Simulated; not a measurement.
The first iterations of a band of a periodic cell of 13 atoms, NaCa₄Cl₄F₄ (host CaClF, host structure P4/nmm, interstitial Na).

Computed with DFT PBE, scalar-relativistic, plane waves, PAW. Settings: cutoff 420 eV, k mesh 2x2x2, gaussian smearing 0.05 eV, spin collinear.

```yaml
movable_images: 5
climbing_image: yes
spring: 5.0 eV/Å²
optimiser: quadratic models (default)
start_path: IDPP
force_threshold: 0.05 eV/Å
iteration_limit: 80
end_points: relaxed
```

Image 0:

```xyz
13
Lattice="-3.8940 -3.8940 0.0000 3.8940 -3.8940 0.0000 0.0000 0.0000 6.8180" Properties=species:S:1:pos:R:3
Ca 1.971 -3.870 1.496
Ca 0.163 -1.955 6.090
Cl 1.713 -3.546 4.387
Cl -0.018 -1.956 2.093
F 0.017 -4.008 0.081
F 2.118 -1.947 0.206
Ca -1.932 -3.920 1.488
Ca -0.137 -5.840 5.539
Cl -2.252 -4.267 4.378
Cl 0.111 -5.831 2.523
F 0.005 0.104 0.087
F -1.993 -1.961 -0.273
Na -1.554 -1.968 3.974
```

Image 6:

```xyz
13
Lattice="-3.8940 -3.8940 0.0000 3.8940 -3.8940 0.0000 0.0000 0.0000 6.8180" Properties=species:S:1:pos:R:3
Ca 1.923 -3.899 1.491
Ca -0.005 -2.101 6.093
Cl 1.579 -3.575 4.382
Cl -0.009 -1.922 2.096
F 0.002 -4.056 0.209
F 2.054 -1.945 0.091
Ca -1.923 -3.909 1.495
Ca 0.004 -5.696 5.541
Cl -1.596 -3.656 4.391
Cl 0.015 -5.942 2.526
F -0.007 0.055 -0.263
F -2.057 -1.952 0.081
Na -0.018 -0.385 3.976
```

| iteration | highest image above the first end (eV) | largest band force component (eV/Å) |
| --- | --- | --- |
| 1 | 0.682 | 1.319 |
| 2 | 0.468 | 0.499 |

**Question.** Does the band converge within its limit, and where does its top end?

**Answer.** The forces met the threshold. It ended after 5 iterations with the highest image 0.399 eV above the first end. By the program's own check the climbing image is a first-order saddle point (lowest curvatures found: -1.50 and 0.21 eV/Å²). Limits of this set-up: coarse k mesh.

Run time: 3.1 min on 2 threads of Arm Neoverse V1 (shared host), peak memory 1.2 GiB.
